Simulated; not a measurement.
**KAgBr2 (ordered alloy on rocksalt lattice): maximally localised Wannier functions**

Aim: build maximally localised Wannier functions for KAgBr2 (ordered alloy on rocksalt lattice) from several sets of trial orbitals, and check spreads and centres, and how well the models interpolate the bands. Plan: PBE, anion s p, 4×4×4; PBE, anion s p, 6×6×6; PBE, anion p, 4×4×4; PBE, metal d and anion p, 4×4×4; PBE, metal d, 4×4×4; r2SCAN, anion s p, 4×4×4; r2SCAN, metal d and anion p, 4×4×4; r2SCAN, metal d, 4×4×4; HSE06, anion s p, 4×4×4 (level, trial orbitals, Wannier mesh).

Program: an electronic-structure code. Level of theory: plane waves, PAW. These are calculated values, not measurements.

1 further run of the same task is left out (it didn't finish).

**1. The starting structure**

It takes space group R-3m (No. 166, trigonal). The conventional cell has a = 4.371 Å, b = 4.371 Å, c = 21.208 Å, α = 90.00°, β = 90.00°, γ = 120.00°. K (site symmetry -3m) is surrounded by 6 Br at 3.24 Å. Ag (site symmetry -3m) is surrounded by 6 Br at 2.94 Å. Br (site symmetry 3m) is surrounded by 3 Ag at 2.94 Å and 3 K at 3.24 Å.

Structure file:

```
CELL_PARAMETERS angstrom
2.18561 1.26186 7.06935
-2.18561 1.26186 7.06935
0.00000 -2.52373 7.06935
ATOMIC_POSITIONS crystal
K 0.00000 0.00000 0.00000
Ag 0.50000 0.50000 0.50000
Br 0.23773 0.23773 0.23773
Br 0.76227 0.76227 0.76227
```

The cell was relaxed beforehand with r2SCAN; those runs aren't shown.

**2. PBE, anion s p, 4×4×4**

input.yaml

```yaml
crystal:
  lattice:
    - [2.1856115241, 1.2618634018, 7.0693491411]
    - [-2.1856115241, 1.2618634018, 7.0693491411]
    - [0.0, -2.5237268035, 7.0693491411]
  atoms:
    - { symbol: K, position: [1.0, 0.0, 0.0] }
    - { symbol: Ag, position: [0.5, 0.5, 0.5] }
    - { symbol: Br, position: [0.2377266228, 0.2377266228, 0.2377266228] }
    - { symbol: Br, position: [0.7622733772, 0.7622733772, 0.7622733772] }
kpoints:
  mp_grid: { grid: [6, 6, 6] }
  band_path:
    path:
      - [[0.0, 0.0, 0.0], [0.5, 0.5, 0.5], [0.8120923524649, 0.1879076475351, 0.5]]
      - [[0.5, -0.1879076475351, 0.1879076475351], [0.5, 8.600417307959e-17, -2.001431630253e-17], [0.0, 0.0, 0.0], [0.3439538237675, -0.3439538237675, 2.703119172289e-17]]
      - [[0.6560461762325, 3.065036031635e-17, 0.3439538237675], [0.5, -3.180644942174e-17, 0.5], [0.0, 0.0, 0.0]]
    npoints: 10
hamiltonian:
  xc: pbe
scf:
  occupations: { method: fixed }
  n_extra_bands: 6
output:
  forces: false
  stress: false
  eigenvalues: true
  wannier:
    kmesh: [4, 4, 4]
    projections: [{ species: Br, l: s, shell: 4 }, { species: Br, l: p, shell: 4 }]
    minimise: true
    write_hr: true
    conv_tol: 1.0e-08
    max_iter: 3000
  write_density: true
  write_potential: true
  elf: true
  volumetric_format: npy
```

Run with:

```sh
> dft run input.yaml --threads 4 --pin off --max-ram 3686MiB --backend cpu --events-out ev --progress --plain --runs-dir out
```

The program printed:

```text
Warning: RAYON_NUM_THREADS=4 ignored (pool sized by the plan → 4); use --threads N
basis.fft_grid_basis auto: the FFT boxes are laid along the combinations [[1, -1, 0], [0, 1, 0], [0, -1, 1]] of the cell's own vectors, 4.371, 7.506 and 4.371 Å long. The dense box has 30×54×30 points. Along the cell's own vectors, as sized, it would have 54×54×54, 3.24 times as many. Of the 12 symmetry operations that the crystal satisfies within crystal.symmetry.tolerance (time reversal apart; of a slab, those that keep its plane) the dense box along the cell's own vectors carries 12, and the one as laid loses 8 of those. basis.fft_grid_basis: typed keeps the cell's own vectors: state it where this run's energies or levels are differenced outside the engine with another run's, or held beside a run that keeps those vectors. Those combinations have planes normal to reciprocal vector 3, as the cell's own vectors have. Each planar average written beside output.write_density, output.write_potential has a row for each plane of the box: 30. The volumetric files lie along those combinations, not along the cell's own vectors: a cube or XSF file states them, and fields.json those of NumPy files.
scf.n_extra_bands = 6 over 21 filled bands (N_el = 42.0): the run solves 27 bands
Engine: dft, aarch64-unknown-linux-gnu
Pseudopotentials: kind: paw
Pseudopotential: K, paw, valence charge 9, recommended cutoff 420 eV (normal), K.paw
Pseudopotential: Ag, paw, valence charge 19, recommended cutoff 420 eV (normal), Ag.paw
Pseudopotential: Br, paw, valence charge 7, recommended cutoff 420 eV (normal), Br.paw
Functional definition: PBE
  parameter kappa = 0.804
  parameter beta = 0.06672455060314922
  exchange = pbe_x(kappa = kappa, mu = beta*pi^2/3)
  correlation = pbe_c(beta = beta)
Crystal: 4 atoms, lattice volume = 116.981 Å³
Basis set: ecut = 420 eV, 2291 PW (Γ), FFT grids on a1−a2, a2, −a2+a3
Bands: 27, of which v1, the nominal top of the filled ones, is band 21 counted from 1 (20 counted from 0)
Symmetry: 12 space group operations
Space group: R-3m (ITA 166), of the structure as read, at distance tolerance 4.9e-5 Å
k-points: 32 of 216
Non-local potential: K, projectors of the file, l = 0: 3, l = 1: 2, l = 2: 2
Non-local potential: Ag, projectors of the file, l = 0: 3, l = 1: 2, l = 2: 2, l = 3: 1
Non-local potential: Br, projectors of the file, l = 0: 2, l = 1: 2, l = 2: 2
PAW form: soft (Blöchl's): semilocal exchange-correlation on the pseudo side does not see the compensation charge
PAW one-centre angular grid: K, 110 points (default); XC on 64 Gauss nodes
PAW one-centre angular grid: Ag, 590 points (default); XC on 64 Gauss nodes
PAW one-centre angular grid: Br, 110 points (default); XC on 64 Gauss nodes
Initial density: superposition of atomic densities (neutral atoms: chi_scale 0, normalization atom), corrected by the library's trained network
Initial wavefunctions: pseudopotential atomic-orbital guess
Functional: x = pbe(κ = 0.804, μ = 0.2195149727645171), c = pbe(β = 0.06672455060314922)
SCF iter   1: F=—  HF=-14698.748099 eV  |F-HF|=—  |Δ(HF+E_count)|=         —  Δρ=8.00e-4  dr2=7.03e-4  ethr=1.77e-3  ⟨swp⟩=5.6  Hψ=3168  notcnv=0  defer=122
preconditioner: auto → Resta (q_TF=auto, 2.300 Å⁻¹)  ε∞=3.8  [insulator: Δε(μ)=2.241 eV  Ē_g=11.623 eV  n_scr=28 (ndim 8)  ℏωp=19.4 eV  f_vac=0.072  ε∞_Penn≈3.8]
SCF iter   2: F=—  HF=-14698.749722 eV  |F-HF|=—  |Δ(HF+E_count)|=   1.62e-3  Δρ=3.66e-4  dr2=1.54e-4  ethr=1.67e-6  ⟨swp⟩=3.2  Hψ=2266  notcnv=0  defer=128
SCF iter   3: F=—  HF=-14698.749783 eV  |F-HF|=—  |Δ(HF+E_count)|=   6.10e-5  Δρ=1.20e-4  dr2=1.63e-5  ethr=3.67e-7  ⟨swp⟩=2.0  Hψ=1246  notcnv=0  defer=128
SCF iter   4: F=—  HF=-14698.749794 eV  |F-HF|=—  |Δ(HF+E_count)|=   1.10e-5  Δρ=3.51e-5  dr2=2.16e-6  ethr=3.88e-8  ⟨swp⟩=2.2  Hψ=1189  notcnv=0  defer=121
iter 5 did not close the SCF: its close was put off for the readings that it lacked (scf_convergence_deferred on its scf_iter line)
SCF iter   5: F=-14698.749796 eV  HF=-14698.749796 eV  |F-HF|=9.36e-8  |Δ(HF+E_count)|=   1.55e-6  Δρ=6.92e-6  dr2=8.05e-8  ethr=5.14e-9  ⟨swp⟩=2.0  Hψ=1180  notcnv=0  defer=124
SCF iter   6: F=-14698.749796 eV  HF=-14698.749796 eV  |F-HF|=5.27e-9  |Δ(HF+E_count)|=   1.06e-7  Δρ=2.42e-6  dr2=6.63e-9  ethr=1.92e-10  ⟨swp⟩=8.4  Hψ=4241  notcnv=0
SCF 1 converged in 6 iterations: F = -14698.749796 eV  dr2 = 6.63e-9
NSCF: frozen V_eff on 73 k-points
NSCF: frozen V_eff on 16 k-points
the Wannier pass solved 16 of the 64 points of its mesh, and has the states at the others by symmetry: states obtained by the crystal's operations at points that were solved too leave a residual of 3.86e-13 eV (read by the count's bands and the next), within 8.33e-6 eV
SCF converged after 6 iterations
Free energy (F): -14698.749796 eV
Harris-Foulkes:  -14698.749796 eV  (|F-HF|=5.27e-9)
Internal energy: -14698.749796 eV  (E = F + TS)
E sigma→0 (E₀):  -14698.749796 eV
Fermi energy:    4.435263 eV
--- Per-component energies (eV) ---
  E_band       = -536.258761
  E_kinetic    = 1049.871376
  E_local      = -4885.485792  (includes V_loc(G=0)·N_el)
  E_nonlocal   = 236.986065
  E_hartree    = 2068.213363
  E_xc         = -847.808196
  E_vxc        = -605.187318  (∫ρ·V_xc dr)
  E_paw        = -9180.631906  (= ΣΔE_a)
  E_vpaw       = -468.867894  (= ΣTr[D̂ρ^β])
  E_aug_tail   = 0.000302  (compensation charges beyond the density's cutoff)
  E_ewald      = -3139.895007
  E_smearing   = -0.000000  (= −TS)
  E_closure    = 0.000000  (closes the sum)
  Σ components = -14698.749796   (vs F -14698.749796, Δ=0.00e0)
--- Band table (eV; the first three rows and the last of 32) ---
  k-point 0: bands = ["-84.8758", "-48.4227", "-48.3994", "-48.3994", "-24.4414", "-9.3905", "-9.2666", "-7.9225", "-7.9225", "-7.7252", "1.0403", "1.4865", "1.4865", "2.5864", "2.5864", "2.9424", "3.2684", "3.2684", "3.4171", "4.3095", "4.3095", "6.6823", "9.2495", "10.7773", "11.7647", "11.7647", "12.1453"]
  k-point 1: bands = ["-84.8757", "-48.4227", "-48.3995", "-48.3994", "-24.4393", "-9.3675", "-9.2273", "-7.9305", "-7.9204", "-7.7671", "1.2048", "1.4965", "1.5395", "2.2583", "2.4707", "2.7536", "3.1312", "3.2484", "3.3313", "4.1043", "4.2842", "7.4764", "9.7456", "10.5932", "11.1726", "11.7305", "11.9208"]
  k-point 2: bands = ["-84.8757", "-48.4227", "-48.3997", "-48.3995", "-24.4350", "-9.2966", "-9.1741", "-7.9463", "-7.9323", "-7.8286", "1.2866", "1.5259", "1.6269", "1.8876", "2.3970", "2.6900", "2.7627", "3.0081", "3.0819", "3.9562", "4.3113", "8.4483", "9.7776", "10.5077", "11.7251", "12.0880", "12.3303"]
  k-point 31: bands = ["-84.8758", "-48.4227", "-48.3994", "-48.3994", "-24.4414", "-9.5059", "-9.1205", "-7.9226", "-7.9226", "-7.7620", "1.3543", "1.5199", "1.5199", "2.5882", "2.5882", "2.6857", "3.0022", "3.1293", "3.1293", "4.4353", "4.4353", "7.7506", "8.8339", "10.1655", "11.3594", "11.3594", "12.0746"]
Wannier search: line search 1 of at most 3000: gauge-dependent spread (as the search counts it) 3.1380740 Å², largest recent change 1.5e-1 Å² and fall left 1.6e-2 Å² against conv_tol 1.0e-8 Å², 0 stops escaped
```

Run time: 3.9 s. Hardware: 4 threads of Arm Neoverse V1, shared host; peak memory 0.43 GiB.

wannier.win, as written (k points left out):

```
! dft wannier90 interface
! projections by site (counted from 0) and shell: 2 4S, 3 4S, 2 4P, 3 4P
! states of the run's bands (counted from 1): 6-7, combinations of 11-21
! their least projectability: 0.8076
num_bands = 8
num_wann  = 8
num_iter  = 2000
conv_tol = 1e-8
conv_window = 5
guiding_centres = true
ws_search_size = 3 2 2
write_hr = true

begin unit_cell_cart
Ang
  2.1856115240857825  1.2618634017915416  7.069349141097025
  -2.1856115240857825  1.2618634017915416  7.069349141097025
  0.0  -2.523726803533084  7.06934914110595
end unit_cell_cart

begin atoms_frac
K  1.0  0.0  0.0
Ag  0.5  0.5  0.5
Br  0.2377266228  0.2377266228  0.2377266228
Br  0.7622733772  0.7622733772  0.7622733772
end atoms_frac

mp_grid = 4 4 4
```

wannier.win names the bands that the functions span: 6-7, combinations of 11-21 (counted from 1; 21 are filled). Combinations are drawn from entangled bands, so such a model needn't follow any one band.

The head of wannier.spreads.toml:

```toml
omega_i_ang2 = 17.409514287493835
omega_d_ang2 = 0.010453448402530456
omega_od_ang2 = 1.5259402363278043
omega_total_ang2 = 18.94590797222417
least_projectability = 0.8076085872838386
b_vectors_match_mmn = true
n_iter = 29
converged = true
rejected_fitted_steps = 2
```

The functions (centres in Å, on-site energies from the top of the filled bands):

```tsv
n	x	y	z	spread (Å²)	on-site (eV)	nearest atoms	distance (Å)
1	0.000	0.000	5.554	2.011	-6.076	Br3	0.51
2	0.000	0.000	15.654	2.011	-6.076	Br4	0.51
3	0.410	-0.237	4.836	2.487	-4.260	Br3	0.52
4	-0.410	-0.237	4.836	2.487	-4.260	Br3	0.52
5	0.000	0.474	4.836	2.487	-4.260	Br3	0.52
6	-0.410	0.237	16.372	2.487	-4.260	Br4	0.52
7	0.410	0.237	16.372	2.487	-4.260	Br4	0.52
8	0.000	-0.474	16.372	2.487	-4.260	Br4	0.52
```

The largest hoppings ⟨m, 0|H|n, R⟩, one of each Hermitian pair (signs follow the phases of the functions):

```tsv
m	n	R	distance (Å)	t (eV)
1	4	0 0 0	0.86	3.292
2	6	0 0 0	0.86	-3.292
2	8	0 0 0	0.86	3.292
1	5	0 0 0	0.86	-3.292
2	7	0 0 0	0.86	-3.292
1	3	0 0 0	0.86	3.292
4	5	0 0 0	0.82	2.560
6	8	0 0 0	0.82	2.560
```

Interpolated bands at the corners of the path, eV from the top of the filled bands:

```tsv
point	e1	e2	e3	e4	e5	e6	e7	e8
Γ	-13.83	-13.70	-3.33	-1.17	-1.17	-1.02	-0.43	-0.43
T	-13.94	-13.56	-2.93	-1.75	-1.31	-1.31	-0.24	-0.24
H_2	-13.63	-13.62	-3.04	-2.73	-2.55	-1.92	-0.98	-0.92
H_0	-13.63	-13.62	-3.04	-2.73	-2.55	-1.92	-0.98	-0.92
L	-13.69	-13.58	-3.30	-2.70	-1.89	-1.89	-0.71	-0.32
Γ	-13.83	-13.70	-3.33	-1.17	-1.17	-1.02	-0.43	-0.43
S_0	-13.63	-13.61	-3.03	-2.77	-2.52	-1.93	-1.04	-0.92
S_2	-13.63	-13.61	-3.03	-2.77	-2.52	-1.93	-1.04	-0.92
F	-13.73	-13.54	-3.51	-2.66	-1.83	-1.57	-0.63	-0.41
Γ	-13.83	-13.70	-3.33	-1.17	-1.17	-1.02	-0.43	-0.43
```

Along the path each interpolated band stays within 0.00, 0.00, 0.18, 0.23, 0.34, 0.10, 0.52, 0.51 eV of the nearest computed level, from the lowest band up.

The maps below are laid out on this run's own conventional cell (a, b, c = 4.371, 4.371, 21.208 Å).

Density in a lattice plane of the grid's cell (edges 4.37 and 21.21 Å, at 0.000 of the third edge), which holds K and Ag and Br.

Values in e/Å³, 12 rows by 6 columns:
```
 0.02  0.03  0.12  0.24  0.12  0.03
 0.11  0.08  0.10  0.18  0.10  0.08
 0.44  0.99  0.13  0.03  0.13  0.99
 0.02  0.02  0.04  0.11  0.04  0.02
 0.04  0.04  0.12  0.23  0.12  0.04
21.09  3.34  0.10  0.05  0.10  3.34
 0.04  0.04  0.12  0.23  0.12  0.04
 0.02  0.02  0.04  0.11  0.04  0.02
 0.44  0.99  0.13  0.03  0.13  0.99
 0.11  0.08  0.10  0.18  0.10  0.08
 0.02  0.03  0.12  0.24  0.12  0.03
 4.11  1.62  0.05  0.02  0.05  1.62
```
Columns run along the first of these edges and rows up along the second, over one cell in 6 and 12 even steps from the bottom left corner. Atoms in the plane (fractional): K at (0.00, 0.00), Ag at (1.00, 0.50), Br at (0.00, 0.24), Br at (1.00, 0.76).

ELF in the same plane.

Values, 12 rows by 6 columns:
```
0.01 0.05 0.55 0.73 0.55 0.05
0.45 0.16 0.08 0.12 0.08 0.16
0.04 0.83 0.54 0.03 0.54 0.84
0.17 0.03 0.04 0.23 0.05 0.03
0.06 0.08 0.55 0.74 0.55 0.08
0.87 0.48 0.08 0.04 0.08 0.48
0.06 0.08 0.55 0.74 0.55 0.08
0.17 0.03 0.05 0.23 0.04 0.03
0.04 0.84 0.54 0.03 0.54 0.83
0.45 0.16 0.08 0.12 0.08 0.16
0.01 0.05 0.55 0.73 0.55 0.05
0.50 0.86 0.06 0.01 0.06 0.86
```
Columns run along the first of these edges and rows up along the second, over one cell in 6 and 12 even steps from the bottom left corner. Atoms in the plane (fractional): K at (0.00, 0.00), Ag at (1.00, 0.50), Br at (0.00, 0.24), Br at (1.00, 0.76).

Both are smooth fields of the valence electrons: close to the nuclei they are not physical.

Outside the cores ELF peaks at 0.89 in the shell around Br, 0.8 Å from Br.

**3. PBE, anion s p, 6×6×6**

Changes to input.yaml since step 2:

```diff
@@ -28,3 +28,3 @@
   wannier:
-    kmesh: [4, 4, 4]
+    kmesh: [6, 6, 6]
     projections: [{ species: Br, l: s, shell: 4 }, { species: Br, l: p, shell: 4 }]
```

Run with:

```sh
> dft run input.yaml --threads 4 --pin off --max-ram 3686MiB --backend cpu --events-out ev --progress --plain --runs-dir out
```

The program printed, shortened:

```text
Warning: RAYON_NUM_THREADS=4 ignored (pool sized by the plan → 4); use --threads N
[...]
scf.n_extra_bands = 6 over 21 filled bands (N_el = 42.0): the run solves 27 bands
[...]
Pseudopotentials: kind: paw
Pseudopotential: K, paw, valence charge 9, recommended cutoff 420 eV (normal), K.paw
Pseudopotential: Ag, paw, valence charge 19, recommended cutoff 420 eV (normal), Ag.paw
Pseudopotential: Br, paw, valence charge 7, recommended cutoff 420 eV (normal), Br.paw
[...]
SCF converged after 6 iterations
Free energy (F): -14698.749796 eV
[...]
E sigma→0 (E₀):  -14698.749796 eV
Fermi energy:    4.435263 eV
[...]
--- Band table (eV; the first three rows and the last of 32) ---
[... band rows left out ...]
[...]
Wannier search: line search 1 of at most 3000: gauge-dependent spread (as the search counts it) 3.2399264 Å², largest recent change 1.9e-1 Å² and fall left 8.9e-3 Å² against conv_tol 1.0e-8 Å², 0 stops escaped
```

Run time: 5.5 s. Hardware: 4 threads of Arm Neoverse V1, shared host; peak memory 0.53 GiB.

wannier.win names the bands that the functions span: 6-7, combinations of 11-21 (counted from 1; 21 are filled). Combinations are drawn from entangled bands, so such a model needn't follow any one band.

The head of wannier.spreads.toml:

```toml
omega_i_ang2 = 20.43544151509161
omega_d_ang2 = 0.014009517580498305
omega_od_ang2 = 1.4722956072656534
omega_total_ang2 = 21.921746639937762
least_projectability = 0.8096857541526377
b_vectors_match_mmn = true
n_iter = 31
converged = true
rejected_fitted_steps = 0
```

The functions (centres in Å, on-site energies from the top of the filled bands):

```tsv
n	x	y	z	spread (Å²)	on-site (eV)	nearest atoms	distance (Å)
1	0.000	0.000	5.552	2.223	-6.050	Br3	0.51
2	0.000	0.000	15.656	2.223	-6.050	Br4	0.51
3	-0.413	-0.238	4.837	2.912	-4.271	Br3	0.52
4	0.413	-0.238	4.837	2.912	-4.271	Br3	0.52
5	0.000	0.477	4.837	2.912	-4.271	Br3	0.52
6	-0.413	0.238	16.371	2.912	-4.271	Br4	0.52
7	0.413	0.238	16.371	2.912	-4.271	Br4	0.52
8	0.000	-0.477	16.371	2.912	-4.271	Br4	0.52
```

Along the path each interpolated band stays within 0.00, 0.00, 0.16, 0.22, 0.29, 0.13, 0.55, 0.51 eV of the nearest computed level, from the lowest band up.

(Part 1 of 4 ends here.)
